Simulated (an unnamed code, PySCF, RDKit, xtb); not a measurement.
# Which structure has the formula BSiH4SF?, part 3 of 3

Only the formula BSiH4SF is given. Aim: find the structure of lowest free energy at 298.15 K, then its properties.

xtb, the unnamed code and PySCF; isolated molecules. Earlier steps stand in the parts before.

## (15) NMR shieldings (GIAO PBE0/pcSseg-1)

An in-house driver calls PySCF's response routines at GIAO PBE0/pcSseg-1; it has no typed input.

The log of the run:

```text
coarse grid: 7904 points
cycle   1  E = -814.3529870885  dE =  1.235e-01  |g| = 5.331e-01  |ddm| = 2.491e+00
cycle   2  E = -814.2916957978  dE =  6.129e-02  |g| = 8.459e-01  |ddm| = 1.047e+00
cycle   3  E = -814.4031005599  dE = -1.114e-01  |g| = 4.581e-02  |ddm| = 6.378e-01
cycle   4  E = -814.4034762230  dE = -3.757e-04  |g| = 2.402e-02  |ddm| = 8.172e-02
cycle   5  E = -814.4036191016  dE = -1.429e-04  |g| = 3.127e-03  |ddm| = 3.045e-02
cycle   6  E = -814.4036208996  dE = -1.798e-06  |g| = 1.319e-03  |ddm| = 5.263e-03
final grid: 67976 points
cycle   7  E = -814.4326456380  dE = -1.943e-05  |g| = 3.453e-03  |ddm| = 1.431e-02
cycle   8  E = -814.4326446751  dE =  9.629e-07  |g| = 3.754e-03  |ddm| = 6.740e-03
cycle   9  E = -814.4326483472  dE = -3.672e-06  |g| = 4.781e-04  |ddm| = 4.493e-03
cycle  10  E = -814.4326484187  dE = -7.152e-08  |g| = 1.099e-04  |ddm| = 6.835e-04
cycle  11  E = -814.4326484209  dE = -2.177e-09  |g| = 4.227e-05  |ddm| = 1.241e-04
cycle  12  E = -814.4326484213  dE = -3.643e-10  |g| = 1.165e-05  |ddm| = 5.129e-05
converged SCF energy = -814.4326484213

GIAO shielding tensors (ppm)
atom      isotropic    diamagn.    paramagn.     s11        s22        s33       span
  0 B       24.775     196.863    -172.088    -37.365    -12.973    124.663    162.029
  1 F      359.913     466.076    -106.163    314.763    349.811    415.165    100.401
  2 S      424.816    1060.120    -635.304    118.621    368.562    787.264    668.643
  3 Si     334.474     876.558    -542.084    303.708    334.552    365.164     61.456
  4 H       24.059      30.368      -6.309     17.670     25.834     28.673     11.004
  5 H       23.855      29.128      -5.273     19.056     25.488     27.021      7.965
  6 H       25.632      27.876      -2.244     22.209     24.081     30.605      8.396
  7 H       25.697      28.888      -3.191     22.296     24.377     30.418      8.121
```

Isotropic shieldings, averaged over atoms that the bond graph makes equivalent (absolute, not shifts):

```
 atoms  shielding (ppm)
    B1             24.8
    F2            359.9
    S3            424.8
   Si4            334.5
H5, H6            23.96
H7, H8            25.66
```

## (16) The cation at the same geometry (PBE0/def2-TZVPD)

Contents of input.yaml:

```yaml
crystal:
  periodic: [false, false, false]
  atoms:
    - symbol: B
      position_ang: [0.744193, 0.278532, 1.324516]
    - symbol: F
      position_ang: [-1.498151, 2.328214, -1.092034]
    - symbol: S
      position_ang: [-0.899742, -0.136248, 0.726731]
    - symbol: Si
      position_ang: [-0.934355, 0.820596, -1.205201]
    - symbol: H
      position_ang: [1.502782, 0.921995, 0.668566]
    - symbol: H
      position_ang: [1.032362, -0.129676, 2.404499]
    - symbol: H
      position_ang: [-1.870751, 0.043263, -2.049041]
    - symbol: H
      position_ang: [0.437909, 0.872687, -1.755861]
basis:
  gaussian: {orbitals: def2-TZVPD}
total_charge: 1
magnetization: {spin_polarized: true, initial_magnetization: 1}
hamiltonian: {xc: pbe0}
```

Command:

```bash
dft run input.yaml --threads 2 --pin off --max-ram 4350MiB --events-out events.jsonl --progress --plain --runs-dir runs
```

The log of the run, cut to the lines that bear on the results:

```text
Warning: RAYON_NUM_THREADS=2 ignored (pool sized by the plan → 2); use --threads N
[... 2 set-up lines as earlier in the session ...]
[...]
1177 factors; their error is unknown
[...]
mean field -22154.41550570 eV, -814.1597530325 hartree, gradient 1.2e-5 eV, S^2 0.757543; 4 other end points of the search recorded, 0 dependent functions left out
reference -22154.41554693 eV, -814.1597545475 hartree; 24, 23 occupied and 178, 179 virtual orbitals, 1177 factors
Total energy: -22154.41554693 eV, -814.1597545475 hartree
```

Run time: 41 s. Hardware: 2 threads of Intel Xeon at 2.50GHz (Skylake/Cascade Lake), shared host; peak memory 0.86 GiB.

Difference from the parent: 10.81 eV.

## (17) The anion at the same geometry (PBE0/def2-TZVPD)

Contents of input.yaml:

```yaml
basis:
  gaussian:
    orbitals: def2-TZVPD
crystal:
  periodic: [false, false, false]
  atoms:
    - {symbol: B, position_ang: [0.744193, 0.278532, 1.324516]}
    - {symbol: F, position_ang: [-1.498151, 2.328214, -1.092034]}
    - {symbol: S, position_ang: [-0.899742, -0.136248, 0.726731]}
    - {symbol: Si, position_ang: [-0.934355, 0.820596, -1.205201]}
    - {symbol: H, position_ang: [1.502782, 0.921995, 0.668566]}
    - {symbol: H, position_ang: [1.032362, -0.129676, 2.404499]}
    - {symbol: H, position_ang: [-1.870751, 0.043263, -2.049041]}
    - {symbol: H, position_ang: [0.437909, 0.872687, -1.755861]}
total_charge: -1
magnetization:
  spin_polarized: true
  initial_magnetization: 1
scf:
  lower_state_search: "off"
hamiltonian:
  xc: {name: PBE0}
```

Command:

```bash
dft run input.yaml --threads 2 --pin off --max-ram 4350MiB --events-out events.jsonl --progress --plain --runs-dir runs
```

The log of the run, cut to the lines that bear on the results:

```text
Warning: RAYON_NUM_THREADS=2 ignored (pool sized by the plan → 2); use --threads N
[... 2 set-up lines as earlier in the session ...]
[...]
1177 factors; their error is unknown
[...]
mean field -22165.28775399 eV, -814.5593007875 hartree, gradient 9.3e-6 eV, S^2 0.756022; 0 other end points of the search recorded, 0 dependent functions left out
reference -22165.28780347 eV, -814.5593026057 hartree; 25, 24 occupied and 177, 178 virtual orbitals, 1177 factors
Total energy: -22165.28780347 eV, -814.5593026057 hartree
Checks for a lower state left out: stability, starts, cluster_reference, orbital_swaps, neighbouring_geometries, increment
```

Run time: 9.9 s. Hardware: 2 threads of Intel Xeon at 2.50GHz (Skylake/Cascade Lake), shared host; peak memory 0.58 GiB.

Parent less the species with the added electron: 0.06 eV.

## (18) The triplet at the same geometry (PBE0/def2-TZVPD)

Contents of input.yaml:

```yaml
crystal:
  periodic: [false, false, false]
  atoms:
    - symbol: B
      position_ang: [0.744193, 0.278532, 1.324516]
    - symbol: F
      position_ang: [-1.498151, 2.328214, -1.092034]
    - symbol: S
      position_ang: [-0.899742, -0.136248, 0.726731]
    - symbol: Si
      position_ang: [-0.934355, 0.820596, -1.205201]
    - symbol: H
      position_ang: [1.502782, 0.921995, 0.668566]
    - symbol: H
      position_ang: [1.032362, -0.129676, 2.404499]
    - symbol: H
      position_ang: [-1.870751, 0.043263, -2.049041]
    - symbol: H
      position_ang: [0.437909, 0.872687, -1.755861]
basis:
  gaussian: {orbitals: def2-TZVPD}
magnetization: {spin_polarized: true, initial_magnetization: 2}
hamiltonian: {xc: {name: PBE0}}
```

Command:

```bash
dft run input.yaml --threads 2 --pin off --max-ram 4350MiB --events-out events.jsonl --progress --plain --runs-dir runs
```

The log of the run, cut to the lines that bear on the results:

```text
Warning: RAYON_NUM_THREADS=2 ignored (pool sized by the plan → 2); use --threads N
[... 2 set-up lines as earlier in the session ...]
[...]
1177 factors; their error is unknown
[...]
mean field -22160.50533747 eV, -814.3835502219 hartree, gradient 9.6e-6 eV, S^2 2.009711; 4 other end points of the search recorded, 0 dependent functions left out
reference -22160.50538379 eV, -814.3835519241 hartree; 25, 23 occupied and 177, 179 virtual orbitals, 1177 factors
Total energy: -22160.50538379 eV, -814.3835519241 hartree
```

Run time: 41 s. Hardware: 2 threads of Intel Xeon at 2.50GHz (Skylake/Cascade Lake), shared host; peak memory 0.87 GiB.

It lies 4.72 eV above the singlet.

## (19) Stability of the closed-shell solution (PBE0/def2-SVP)

Contents of start.xyz:

```xyz
8

B      0.744193     0.278532     1.324516
F     -1.498151     2.328214    -1.092034
S     -0.899742    -0.136248     0.726731
Si    -0.934355     0.820596    -1.205201
H      1.502782     0.921995     0.668566
H      1.032362    -0.129676     2.404499
H     -1.870751     0.043263    -2.049041
H      0.437909     0.872687    -1.755861
```

Contents of run.py:

```python
from pyscf import gto, dft

molecule = gto.M(
    atom='start.xyz',
    charge=0,
    verbose=3,
    basis='def2-svp',
    max_memory=3100,
)

mf = dft.RKS(molecule, xc='pbe0')
mf = mf.density_fit(auxbasis='def2-universal-jkfit')
mf.grids.level = 3
mf.max_cycle = 100
mf.kernel()
if not mf.converged:
    mf = mf.newton().run(mf.mo_coeff, mf.mo_occ)

energy = mf.e_tot
print('Final energy', energy)
mo_i, mo_e, stable_i, stable_e = mf.stability(internal=True, external=True, return_status=True)
print('stable: internal', stable_i, 'external', stable_e)
```

Command:

```bash
OMP_NUM_THREADS=2 python run.py
```

The log of the run:

```text
converged SCF energy = -814.155819319255
Final energy -814.1558193192548
<class 'pyscf.df.df_jk.DFRKS'> wavefunction is stable in the internal stability analysis
<class 'pyscf.df.df_jk.DFRKS'> wavefunction is stable in the real -> complex stability analysis
<class 'pyscf.df.df_jk.DFRKS'> wavefunction is stable in the RHF/RKS -> UHF/UKS stability analysis
stable: internal True external True
```

## (20) Summary of results

What follows sums up all 3 parts.

```
                                               quantity                                                                     value
                                 lowest structure found                                                    BS[SiH2]F, singlet, C1
                                          next finalist                              FBS[SiH3], singlet, 0.1 kcal/mol higher in G
              share at equilibrium, among the finalists                                                                    53.6 %
                                                 funnel  60 starts, 45 minima at GFN2-xTB, 12 screening runs, 4 relaxed, 3 ranked
harmonic wavenumbers, lowest and highest (B3LYP/6-31G*)                                                          53 and 2748 cm⁻¹
                    rotational constants, same geometry                                              0.3128, 0.08421, 0.0794 cm⁻¹
                        dipole moment (PBE0/def2-TZVPD)                                                                    1.24 D
                          HOMO energy (PBE0/def2-TZVPD)                                                                  -8.70 eV
                          LUMO energy (PBE0/def2-TZVPD)                                                                  -1.78 eV
                        HOMO–LUMO gap (PBE0/def2-TZVPD)                                                                   6.92 eV
             lowest excitation (TD-CAM-B3LYP/def2-SVPD)                                                       5.61 eV (f = 0.001)
           strongest of the states computed, same level                                                       6.17 eV (f = 0.150)
    lowest triplet excitation, same level, Tamm-Dancoff                                                                   4.82 eV
                             vertical ionisation energy                                                                  10.81 eV
                             vertical electron affinity                                                                   0.06 eV
                          vertical triplet less singlet                                                                  +4.72 eV
```

In words: The search ends on `BS[SiH2]F`. Its margin of 0.1 kcal/mol is inside the likely error of CCSD(T)/def2-TZVP with harmonic terms (about 2 kcal/mol), so the order of the first two is not settled. GFN2-xTB, HF/def2-TZVP and MP2/def2-TZVP already put its bonding pattern lowest among the structures in one piece; HF/STO-3G, r2SCAN-D4/def2-SVP and B3LYP/6-31G* favour the singlet FBS[SiH3]. 2 minima inside the window were never screened. Lowest found is not proven lowest: the search is finite, and each finalist counts with one conformer. Patterns outside the rules of the enumeration were met only by chance.
